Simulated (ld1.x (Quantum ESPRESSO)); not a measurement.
# Pseudopotential generation for promethium: PAW, PBE

Do these settings give a usable potential? It is generated, then checked for transferability, scattering, ghosts and hardness.

The numbers are computed with ld1.x (Quantum ESPRESSO) 7.5 (PBE, scalar-relativistic, spin-unpolarised reference atom).

### 1 The design

Typed settings, in words:

```json
{"element": "promethium (Pm, Z = 61)", "type": "PAW", "frozen core": "[Kr] 4d10", "valence charge": "15", "reference configuration": "4f5 5s2 5p6 5d0 6s2 6p0", "partial waves": "5s (bound): rcut 1.85, rcutus 2.25 bohr; 6s (bound): rcut 1.85, rcutus 2.25 bohr; 5p (bound): rcut 2.25, rcutus 2.35 bohr; 6p (bound, empty): rcut 2.25, rcutus 2.35 bohr; 5d (bound, empty): rcut 2.80, rcutus 3.90 bohr; 5d channel at 0.2 Ry: rcut 2.80, rcutus 3.90 bohr; 4f (bound): rcut 1.20, rcutus 1.50 bohr; 4f channel at 0.2 Ry: rcut 1.20, rcutus 1.50 bohr", "local potential": "all-electron potential smoothed inside 2.50 bohr (lloc = -2)", "core correction": "a·sin(br)/r model core inside 0.90 bohr", "augmentation charge": "GAUSS, radius 1.10 bohr"}
```

The outer shells as boxes (Hund's rule for the drawing; the calculation is spin-unpolarised):

```
[Kr] core
4d [↑↓][↑↓][↑↓][↑↓][↑↓]
4f [↑ ][↑ ][↑ ][↑ ][↑ ][  ][  ]
5s [↑↓]
5p [↑↓][↑↓][↑↓]
5d [  ][  ][  ][  ][  ]
6s [↑↓]
6p [  ][  ][  ]
```

The nodes and maxima of the atom's own shells, from an earlier all-electron run, set the scale for the radii.

All-electron outer shells of the reference configuration (PBE, scalar-relativistic, ld1.x):

```json
{"shell": "4p", "level (eV)": "-236.70", "outermost node (bohr)": "0.31", "outermost maximum (bohr)": "0.58"}
{"shell": "4d", "level (eV)": "-122.76", "outermost node (bohr)": "0.29", "outermost maximum (bohr)": "0.60"}
{"shell": "5s", "level (eV)": "-41.87", "outermost node (bohr)": "0.70", "outermost maximum (bohr)": "1.29"}
{"shell": "5p", "level (eV)": "-22.67", "outermost node (bohr)": "0.75", "outermost maximum (bohr)": "1.46"}
{"shell": "6s", "level (eV)": "-3.54", "outermost node (bohr)": "1.74", "outermost maximum (bohr)": "3.72"}
{"shell": "4f", "level (eV)": "-2.15", "outermost node (bohr)": "–", "outermost maximum (bohr)": "0.64"}
{"shell": "5d", "level (eV)": "-1.80", "outermost node (bohr)": "0.86", "outermost maximum (bohr)": "2.20"}
{"shell": "6p", "level (eV)": "-1.22", "outermost node (bohr)": "2.10", "outermost maximum (bohr)": "5.02"}
```

### 2 Generation

Input file Pm.in:

```
 &input
   title='Pm', zed=61., rel=1, dft='PBE', iswitch=3,
   config='[Xe] 4f5 5d0 6s2 6p0',
   nld=4, rlderiv=4.25, eminld=-5.0, emaxld=5.0, deld=0.02
 /
 &inputp
   pseudotype=3, lpaw=.true., tm=.true., lloc=-2, rcloc=2.50,
   nlcc=.true., rcore=0.90,
   which_augfun='GAUSS', rmatch_augfun=1.10,
   file_pseudopw='Pm.UPF', file_wfcaegen='ae.wfc', file_wfcncgen='nc.wfc', file_beta='beta', file_chi='chi', file_wfcusgen='us.wfc'
 /
8
5S  1  0   2.00   0.00  1.85  2.25  0.0
6S  2  0   2.00   0.00  1.85  2.25  0.0
5P  2  1   6.00   0.00  2.25  2.35  0.0
6P  3  1   0.00   0.00  2.25  2.35  0.0
5D  3  2   0.00   0.00  2.80  3.90  0.0
5D  3  2   0.00   0.20  2.80  3.90  0.0
4F  4  3   5.00   0.00  1.20  1.50  0.0
4F  4  3   0.00   0.20  1.20  1.50  0.0
 &test
   configts(1)='4f5 5s2 5p6 5d0 6s2 6p0'
 /
```

Launch:

```bash
$ ld1.x < Pm.in > Pm.out
```

The output, Pm.out (without the banner and most projector matrices):

```text
     Program LD1 v.7.5
     --------------------------- All-electron run ----------------------------

     Pm
     scalar relativistic calculation

     atomic number is 61.00
     dft =PBE   lsd =0 sic =0 latt =0  beta=0.20 tr2=1.0E-14
     Exchange-correlation= PBE
                           (   1   4   3   4   0   0   0)
     mesh =1259 r(mesh) = 100.89962 a.u. xmin = -7.00 dx = 0.01250
     1 Ry =  13.60569312 eV, c = 137.03599908

     n l     nl                  e(Ry)          e(Ha)          e(eV)
     1 0     1S 1( 2.00)     -3309.2406     -1654.6203    -45024.5119
     2 0     2S 1( 2.00)      -538.0379      -269.0189     -7320.3782
     2 1     2P 1( 6.00)      -480.4554      -240.2277     -6536.9290
     3 0     3S 1( 2.00)      -117.3281       -58.6640     -1596.3299
     3 1     3P 1( 6.00)       -99.2502       -49.6251     -1350.3677
     4 0     4S 1( 2.00)       -23.3280       -11.6640      -317.3940
     4 1     4P 1( 6.00)       -17.3969        -8.6985      -236.6970
     3 2     3D 1(10.00)       -74.4846       -37.2423     -1013.4152
     5 0     5S 1( 2.00)        -3.0775        -1.5388       -41.8717
     5 1     5P 1( 6.00)        -1.6663        -0.8331       -22.6710
     4 2     4D 1(10.00)        -9.0225        -4.5113      -122.7576
     4 3     4F 1( 5.00)        -0.1582        -0.0791        -2.1523
     5 2     5D 1( 0.00)        -0.1325        -0.0662        -1.8027
     6 0     6S 1( 2.00)        -0.2603        -0.1302        -3.5419
     6 1     6P 1( 0.00)        -0.0897        -0.0448        -1.2198

     final scf error:  5.3E-15 reached in  32 iterations

     Etot =  -20041.139296 Ry,  -10020.569648 Ha, -272673.591103 eV

     Ekin =   21377.325812 Ry,   10688.662906 Ha,  290853.334783 eV
     Encl =  -48731.525912 Ry,  -24365.762956 Ha, -663026.186974 eV
     Eh   =    7770.315099 Ry,    3885.157549 Ha,  105720.522701 eV
     Exc  =    -457.254295 Ry,    -228.627147 Ha,   -6221.261614 eV

     normalization and overlap integrals

     s(1S/1S) =  1.000000  <r> =   0.0232  <r2> =    0.0007  r(max) =   0.0148
     s(2S/2S) =  1.000000  <r> =   0.0990  <r2> =    0.0116  r(max) =   0.0843
     s(2P/2P) =  1.000000  <r> =   0.0871  <r2> =    0.0093  r(max) =   0.0673
     s(3S/3S) =  1.000000  <r> =   0.2605  <r2> =    0.0775  r(max) =   0.2379
     s(3P/3P) =  1.000000  <r> =   0.2588  <r2> =    0.0776  r(max) =   0.2350
     s(4S/4S) =  1.000000  <r> =   0.5929  <r2> =    0.3966  r(max) =   0.5497
     s(4P/4P) =  1.000000  <r> =   0.6278  <r2> =    0.4481  r(max) =   0.5779
     s(3D/3D) =  1.000000  <r> =   0.2362  <r2> =    0.0657  r(max) =   0.1924
     s(5S/5S) =  1.000000  <r> =   1.4405  <r2> =    2.3351  r(max) =   1.2861
     s(5P/5P) =  1.000000  <r> =   1.6938  <r2> =    3.2647  r(max) =   1.4574
     s(4D/4D) =  1.000000  <r> =   0.6882  <r2> =    0.5498  r(max) =   0.6000
     s(4F/4F) =  1.000000  <r> =   1.0687  <r2> =    1.6306  r(max) =   0.6387
     s(5D/5D) =  1.000000  <r> =   3.3295  <r2> =   13.9176  r(max) =   2.2015
     s(6S/6S) =  1.000000  <r> =   4.3769  <r2> =   21.7639  r(max) =   3.7215
     s(6P/6P) =  1.000000  <r> =   6.1009  <r2> =   42.8032  r(max) =   5.0235

     ------------------------ End of All-electron run ------------------------

     --------------------- Generating PAW atomic setup --------------------

      Generating local potential from pseudized AE potential:
      Matching radius rcloc =   2.5000
      Enforcing V''(0)=0 (lloc=-2)

      Local pseudo, rcloc= 2.495 Estimated cut-off energy=     5.21 Ry

      Computing core charge for nlcc:

       r > 0.91 : true rho core
       r < 0.91 : rho core = a sin(br)/r    a=  32.05  b=   2.93

      Integrated core pseudo-charge :  13.13
      Wfc-us  5S rcutus= 2.257  Estimated cut-off energy=    10.76 Ry
      Wfc-us  6S rcutus= 2.257  Estimated cut-off energy=    21.50 Ry
      Wfc-us  5P rcutus= 2.373  Estimated cut-off energy=    14.84 Ry
      Wfc-us  6P rcutus= 2.373  Estimated cut-off energy=    25.84 Ry
      Wfc-us  5D rcutus= 3.912  Estimated cut-off energy=     7.52 Ry
      Wfc-us  5D rcutus= 3.912  Estimated cut-off energy=    11.60 Ry
      Wfc-us  4F rcutus= 1.513  Estimated cut-off energy=    69.09 Ry
      Wfc-us  4F rcutus= 1.513  Estimated cut-off energy=    73.27 Ry

     Required augmentation: GAUSS   radius:    1.100000
     Message from routine us2paw:
     GAUSS augmentation functions are ususally harder than BESSEL; use BESSEL instead unless you have discontinuity in local potential

     Estimated PAW energy = -568.886062 Ryd

     The PAW screened D coefficients
     0.10657     0.25758     0.00000     0.00000     0.00000     0.00000
     0.00000     0.00000
     0.25758     0.03159     0.00000     0.00000     0.00000     0.00000
     0.00000     0.00000
     0.00000     0.00000    -0.98647    -0.20597     0.00000     0.00000
     0.00000     0.00000
     0.00000     0.00000    -0.20597    -0.08419     0.00000     0.00000
     0.00000     0.00000
     0.00000     0.00000     0.00000     0.00000    -0.13182    -0.06507
     0.00000     0.00000
     0.00000     0.00000     0.00000     0.00000    -0.06507    -0.04850
     0.00000     0.00000
     0.00000     0.00000     0.00000     0.00000     0.00000     0.00000
    -3.71686    -1.93346
     0.00000     0.00000     0.00000     0.00000     0.00000     0.00000
    -1.93346    -1.01102

     The PAW descreened D coefficients (US)
    -2.88841    -1.13922     0.00000     0.00000     0.00000     0.00000
     0.00000     0.00000
    -1.13922    -0.59723     0.00000     0.00000     0.00000     0.00000
     0.00000     0.00000
     0.00000     0.00000    -1.46266    -0.56929     0.00000     0.00000
     0.00000     0.00000
     0.00000     0.00000    -0.56929    -0.23985     0.00000     0.00000
     0.00000     0.00000
     0.00000     0.00000     0.00000     0.00000     1.94413     1.15639
     0.00000     0.00000
     0.00000     0.00000     0.00000     0.00000     1.15639     0.64321
     0.00000     0.00000
     0.00000     0.00000     0.00000     0.00000     0.00000     0.00000
    -1.95455    -0.90679
     0.00000     0.00000     0.00000     0.00000     0.00000     0.00000
    -0.90679    -0.41320

     ------------------- End of pseudopotential generation -------------------

     [... the all-electron block is printed once more ...]


     Computing logarithmic derivative in   4.24353
     Computing logarithmic derivative in   4.24353
     Computing the partial wave expansion
     R is outside the sphere for l=    0 j= 0.00
     R is outside the sphere for l=    0 j= 0.00
     R is outside the sphere for l=    1 j= 0.00
     R is outside the sphere for l=    1 j= 0.00
     R is outside the sphere for l=    2 j= 0.00
     R is outside the sphere for l=    2 j= 0.00
     R is outside the sphere for l=    3 j= 0.00
     R is outside the sphere for l=    3 j= 0.00

     ---------------------- Testing the pseudopotential ----------------------

     Pm
     scalar relativistic calculation

     atomic number is 61.00   valence charge is 15.00
     dft = SLA  PW   PBX  PBC   lsd =0 sic =0 latt =0  beta=0.20 tr2=1.0E-14
     mesh =1259 r(mesh) = 100.89962 xmin = -7.00 dx = 0.01250

     n l     nl             e AE (Ry)        e PS (Ry)    De AE-PS (Ry)
     4 3     4F   1( 5.00)       -0.15819       -0.15823        0.00004
     1 0     5S   1( 2.00)       -3.07751       -3.07759        0.00007
     2 1     5P   1( 6.00)       -1.66629       -1.66634        0.00006
     3 2     5D   1( 0.00)       -0.13249       -0.13251        0.00002
     2 0     6S   1( 2.00)       -0.26032       -0.26035        0.00003
     3 1     6P   1( 0.00)       -0.08965       -0.08968        0.00002

     eps = 4.0E-15  iter =  8

     Etot =  -20041.139296 Ry,  -10020.569648 Ha, -272673.591103 eV
     Etotps =  -568.886068 Ry,    -284.443034 Ha,   -7740.089259 eV

     Ekin =     265.847474 Ry,     132.923737 Ha,    3617.039148 eV
     Encl =    -500.975585 Ry,    -250.487792 Ha,   -6816.120069 eV
     Ehrt =     123.496287 Ry,      61.748143 Ha,    1680.252583 eV
     Ecxc =    -457.254244 Ry,    -228.627122 Ha,   -6221.260921 eV
     (Ecc =     -30.113142 Ry,     -15.056571 Ha,    -409.710168 eV)

     ---------------------- End of pseudopotential test ----------------------
```

It took 1.9 s on 1 thread of Neoverse-V1, shared host. (Generation and the later configuration tests together.)

Partial waves on a coarse radial grid (AE all-electron, PS pseudo):

| r (bohr) | 4f AE | 4f PS |
| --- | --- | --- |
| 0.195 | 0.2774 | 0.0045 |
| 0.390 | 0.7812 | 0.0599 |
| 0.585 | 0.9735 | 0.2248 |
| 0.780 | 0.9445 | 0.4638 |
| 0.975 | 0.8379 | 0.6491 |
| 1.170 | 0.7199 | 0.6870 |
| 1.365 | 0.6115 | 0.6113 |
| 1.560 | 0.5174 | 0.5174 |
| 1.755 | 0.4377 | 0.4377 |
| 1.950 | 0.3711 | 0.3711 |
| 2.145 | 0.3158 | 0.3158 |
| 2.340 | 0.2699 | 0.2699 |
| 2.535 | 0.2319 | 0.2319 |
| 2.730 | 0.2003 | 0.2003 |
| 2.925 | 0.1740 | 0.1740 |
| 3.120 | 0.1520 | 0.1520 |
| 3.315 | 0.1335 | 0.1335 |
| 3.510 | 0.1179 | 0.1179 |
| 3.705 | 0.1045 | 0.1045 |
| 3.900 | 0.0931 | 0.0931 |
| 4.095 | 0.0831 | 0.0831 |
| 4.290 | 0.0744 | 0.0744 |
| 4.485 | 0.0667 | 0.0667 |
| 4.680 | 0.0600 | 0.0600 |
| 4.875 | 0.0540 | 0.0540 |
| 5.070 | 0.0486 | 0.0486 |

### 3 Testing the new file in other configurations

Input file Pm.test.in:

```
 &input
   title='Pm', zed=61., rel=1, dft='PBE', iswitch=2,
   config='[Xe] 4f5 5d0 6s2 6p0'
 /
 &test
   file_pseudo='Pm.UPF', nconf=8,
   configts(1)='4f5 5s2 5p6 5d0 6s2 6p0',
   configts(2)='4f5 5s2 5p6 5d0 6s1 6p0',
   configts(3)='4f5 5s2 5p6 5d0 6s0 6p0',
   configts(4)='4f4 5s2 5p6 5d0 6s0 6p0',
   configts(5)='4f5 5s2 5p6 5d1 6s0 6p0',
   configts(6)='4f5 5s2 5p6 5d0 6s0 6p1',
   configts(7)='4f5 5s2 5p5 5d0 6s2 6p0',
   configts(8)='4f3 5s2 5p6 5d0 6s0 6p0'
 /
```

Launch:

```bash
$ ld1.x < Pm.test.in > Pm.test.out
```

Pm.test.out, the pseudopotential blocks:

```text
     ---------------------- Testing the pseudopotential ----------------------

     Pm
     scalar relativistic calculation

     atomic number is 61.00   valence charge is 15.00
     dft =SLA  PW   PBX  PBC   lsd =0 sic =0 latt =0  beta=0.20 tr2=1.0E-14
     mesh =1259 r(mesh) = 100.89962 xmin = -7.00 dx = 0.01250

     n l     nl             e AE (Ry)        e PS (Ry)    De AE-PS (Ry)
     4 3     4F   1( 5.00)       -0.15819       -0.15823        0.00004
     1 0     5S   1( 2.00)       -3.07751       -3.07759        0.00007
     2 1     5P   1( 6.00)       -1.66629       -1.66634        0.00006
     3 2     5D   1( 0.00)       -0.13249       -0.13251        0.00002
     2 0     6S   1( 2.00)       -0.26032       -0.26035        0.00003
     3 1     6P   1( 0.00)       -0.08965       -0.08968        0.00002

     eps = 4.4E-15  iter =  8

     Etot =  -20041.139296 Ry,  -10020.569648 Ha, -272673.591103 eV
     Etotps =  -568.886068 Ry,    -284.443034 Ha,   -7740.089259 eV

     Ekin =     265.847474 Ry,     132.923737 Ha,    3617.039147 eV
     Encl =    -500.975585 Ry,    -250.487792 Ha,   -6816.120068 eV
     Ehrt =     123.496287 Ry,      61.748143 Ha,    1680.252583 eV
     Ecxc =    -457.254244 Ry,    -228.627122 Ha,   -6221.260921 eV
     (Ecc =     -30.113142 Ry,     -15.056571 Ha,    -409.710168 eV)

     ---------------------- End of pseudopotential test ----------------------

     ---------------------- Testing the pseudopotential ----------------------

     Pm
     scalar relativistic calculation

     atomic number is 61.00   valence charge is 15.00
     dft =SLA  PW   PBX  PBC   lsd =0 sic =0 latt =0  beta=0.20 tr2=1.0E-14
     mesh =1259 r(mesh) = 100.89962 xmin = -7.00 dx = 0.01250

     n l     nl             e AE (Ry)        e PS (Ry)    De AE-PS (Ry)
     4 3     4F   1( 5.00)       -0.59916       -0.60111        0.00194
     1 0     5S   1( 2.00)       -3.52342       -3.52257       -0.00085
     2 1     5P   1( 6.00)       -2.11112       -2.11117        0.00005
     3 2     5D   1( 0.00)       -0.53395       -0.53588        0.00193
     2 0     6S   1( 1.00)       -0.61079       -0.61054       -0.00025
     3 1     6P   1( 0.00)       -0.38764       -0.38753       -0.00011

     eps = 9.1E-15  iter = 14

     Etot =  -20040.707645 Ry,  -10020.353822 Ha, -272667.718180 eV
     Etotps =  -568.454337 Ry,    -284.227168 Ha,   -7734.215259 eV
     dEtot_ae =       0.431652 Ry
     dEtot_ps =       0.431731 Ry,   Delta E=      -0.000079 Ry

     Ekin =     265.423417 Ry,     132.711709 Ha,    3611.269561 eV
     Encl =    -494.003864 Ry,    -247.001932 Ha,   -6721.264978 eV
     Ehrt =     117.113916 Ry,      58.556958 Ha,    1593.415999 eV
     Ecxc =    -456.987805 Ry,    -228.493903 Ha,   -6217.635841 eV
     (Ecc =     -30.113142 Ry,     -15.056571 Ha,    -409.710168 eV)

     ---------------------- End of pseudopotential test ----------------------

     ---------------------- Testing the pseudopotential ----------------------

     Pm
     scalar relativistic calculation

     atomic number is 61.00   valence charge is 15.00
     dft =SLA  PW   PBX  PBC   lsd =0 sic =0 latt =0  beta=0.20 tr2=1.0E-14
     mesh =1259 r(mesh) = 100.89962 xmin = -7.00 dx = 0.01250

     n l     nl             e AE (Ry)        e PS (Ry)    De AE-PS (Ry)
     4 3     4F   1( 5.00)       -1.11651       -1.12066        0.00415
     1 0     5S   1( 2.00)       -4.04600       -4.04410       -0.00190
     2 1     5P   1( 6.00)       -2.62929       -2.62918       -0.00011
     3 2     5D   1( 0.00)       -0.99993       -1.00454        0.00461
     2 0     6S   1( 0.00)       -0.99884       -0.99795       -0.00089
     3 1     6P   1( 0.00)       -0.71435       -0.71359       -0.00076

     eps = 6.9E-15  iter = 13

     Etot =  -20039.903542 Ry,  -10019.951771 Ha, -272656.777802 eV
     Etotps =  -567.650479 Ry,    -283.825240 Ha,   -7723.278219 eV
     dEtot_ae =       1.235755 Ry
     dEtot_ps =       1.235589 Ry,   Delta E=       0.000166 Ry

     Ekin =     264.586865 Ry,     132.293432 Ha,    3599.887687 eV
     Encl =    -485.619764 Ry,    -242.809882 Ha,   -6607.193483 eV
     Ehrt =     110.089732 Ry,      55.044866 Ha,    1497.847106 eV
     Ecxc =    -456.707312 Ry,    -228.353656 Ha,   -6213.819529 eV
     (Ecc =     -30.113142 Ry,     -15.056571 Ha,    -409.710168 eV)

     ---------------------- End of pseudopotential test ----------------------
```

5 tests gave no usable energy difference (4f4 5s2 5p6 5d0 6s0 6p0; 4f5 5s2 5p6 5d1 6s0 6p0; 4f5 5s2 5p6 5d0 6s0 6p1; 4f5 5s2 5p5 5d0 6s2 6p0; others); the test run stopped with "negative rho".

Energies count from the reference configuration 4f5 5s2 5p6 5d0 6s2 6p0; the error is all-electron less pseudo.

| valence configuration | charge | ΔE all-electron (eV) | error AE − PS (meV) |
| --- | --- | --- | --- |
| 4f5 5s2 5p6 5d0 6s1 6p0 | +1 | 5.873 | -1.1 |
| 4f5 5s2 5p6 5d0 6s0 6p0 | +2 | 16.813 | +2.3 |

### 4 Scattering by logarithmic derivatives

Taken from the files of the generation run. The phase is arctan(r·u′/u) with u = r·R, unwrapped, with energies in Ry. A pole is an energy at which the radial function vanishes at the test radius. The pseudo phase is shifted by a multiple of π to meet the all-electron one at the reference energy. Levels narrower than the energy grid can be missing from the poles. The last column is the largest difference on the grid between −1 and +1 Ry.

| channel | radius (bohr) | reference (Ry) | poles AE | poles PS | window around the reference with phases within 0.05 rad (Ry) | largest difference near zero (rad) |
| --- | --- | --- | --- | --- | --- | --- |
| s | 4.24 | -0.26 | -3.07, 0.45, 3.82 | -3.07, 0.45, 3.78 | the whole range | 0.000 |
| p | 4.24 | -0.09 | -1.65, 1.10, 4.68 | -1.65, 1.10, 4.52 | below 2.5 | 0.000 |
| d | 4.24 | -0.13 | 0.08, 2.38 | 0.08, 2.13 | below 0.9 | 0.073 |
| f | 4.24 | -0.16 | -0.14, 1.67, 4.37 | -0.14, 1.68, 4.51 | below 2.6 | 0.000 |

Phases (rad) along the scan:

| E (Ry) | d AE | d PS | s AE | s PS |
| --- | --- | --- | --- | --- |
| -5.00 | 1.464 | 1.464 | 1.460 | 1.460 |
| -4.48 | 1.458 | 1.458 | 1.453 | 1.453 |
| -3.96 | 1.451 | 1.451 | 1.444 | 1.444 |
| -3.44 | 1.442 | 1.442 | 1.433 | 1.433 |
| -2.92 | 1.431 | 1.431 | -1.719 | -1.719 |
| -2.40 | 1.416 | 1.415 | -1.740 | -1.740 |
| -1.88 | 1.394 | 1.394 | -1.770 | -1.770 |
| -1.36 | 1.360 | 1.360 | -1.824 | -1.824 |
| -0.84 | 1.289 | 1.289 | -1.965 | -1.965 |
| -0.32 | 0.880 | 0.880 | -3.208 | -3.209 |
| 0.20 | -1.677 | -1.678 | -4.605 | -4.605 |
| 0.72 | -2.086 | -2.092 | -4.786 | -4.786 |
| 1.24 | -4.116 | -4.179 | -4.935 | -4.936 |
| 1.76 | -4.580 | -4.614 | -5.491 | -5.507 |
| 2.28 | -4.697 | -4.745 | -7.446 | -7.457 |
| 2.80 | -4.773 | -4.886 | -7.719 | -7.723 |
| 3.32 | -4.870 | -5.786 | -7.805 | -7.808 |
| 3.84 | -5.190 | -7.595 | -7.855 | -7.860 |
| 4.36 | -7.356 | -7.751 | -7.898 | -7.905 |
| 4.88 | -7.704 | -7.810 | -7.949 | -7.965 |

### 5 Plane-wave convergence, by spherical Bessel functions

This step uses the generator's waves and projectors in a separate script. Basis: spherical Bessel functions vanishing at 20 bohr, q² up to the cutoff; potential fixed at the reference.

All-electron valence levels (Ry): 5s -3.0775, 6s -0.2603, 5p -1.6663, 6p -0.0896, 5d -0.1325, 4f -0.1582. The lowest levels of each channel (Ry) by cutoff; the last column sums, over occupied levels, occupation times the distance from the level at 400 Ry. A positive value at high cutoff is not a bound level.

| cutoff (Ry) | s #1 | s #2 | p #1 | p #2 | d #1 | f #1 | Σ f·Δε (mRy) |
| --- | --- | --- | --- | --- | --- | --- | --- |
| 8 | -3.0701 | -0.2520 | -1.6317 | -0.0815 | -0.1324 | 0.0900 | 1480.5 |
| 18 | -3.0774 | -0.2602 | -1.6660 | -0.0892 | -0.1325 | 0.0900 | 1243.4 |
| 35 | -3.0775 | -0.2603 | -1.6663 | -0.0896 | -0.1325 | 0.0202 | 892.0 |
| 50 | -3.0775 | -0.2603 | -1.6663 | -0.0896 | -0.1325 | -0.1474 | 54.4 |
| 60 | -3.0775 | -0.2603 | -1.6663 | -0.0896 | -0.1325 | -0.1567 | 7.6 |
| 80 | -3.0775 | -0.2603 | -1.6663 | -0.0896 | -0.1325 | -0.1575 | 3.4 |
| 100 | -3.0775 | -0.2603 | -1.6663 | -0.0896 | -0.1325 | -0.1581 | 0.6 |
| 120 | -3.0775 | -0.2603 | -1.6663 | -0.0896 | -0.1325 | -0.1581 | 0.5 |
| 400 | -3.0775 | -0.2603 | -1.6663 | -0.0896 | -0.1325 | -0.1582 | 0.0 |

The sum stays within 10 mRy from 60 Ry and within 1 mRy from 100 Ry. The sum leaves out empty levels, which can need more. Ghost test: no level below the all-electron spectrum of its channel (s, p, d, f tested).

### 6 What came out

| quantity | value |
| --- | --- |
| cutoffs for 10 and 1 mRy, occupied levels | 60 Ry and 100 Ry |
| bound ghosts | none found |
| largest test error (AE − PS) | +2.3 meV, for 4f5 5s2 5p6 5d0 6s0 6p0 (5 tests unsolved) |
| largest phase difference near zero energy, channels read | 0.073 rad |
| lowest eigenvalue of the overlap (Bessel basis) | 0.098 (s) |

The worst unpolarised test, 4f5 5s2 5p6 5d0 6s0 6p0, is off by 2.3 meV on 16.8 eV; by total energies transferability rates as very good where solved. The test run broke off, so later configurations gave nothing; the verdict rests on few tests. It counts as of middling hardness, with 60 Ry needed at the looser tolerance. The slowest occupied level is 4f: taken alone it needs 80 Ry to come within 1 mRy, against 18 Ry for 6s. The Bessel-basis test finds no level below the valence levels. Of the channels read, d scatters worst near zero energy, by up to 0.07 rad.
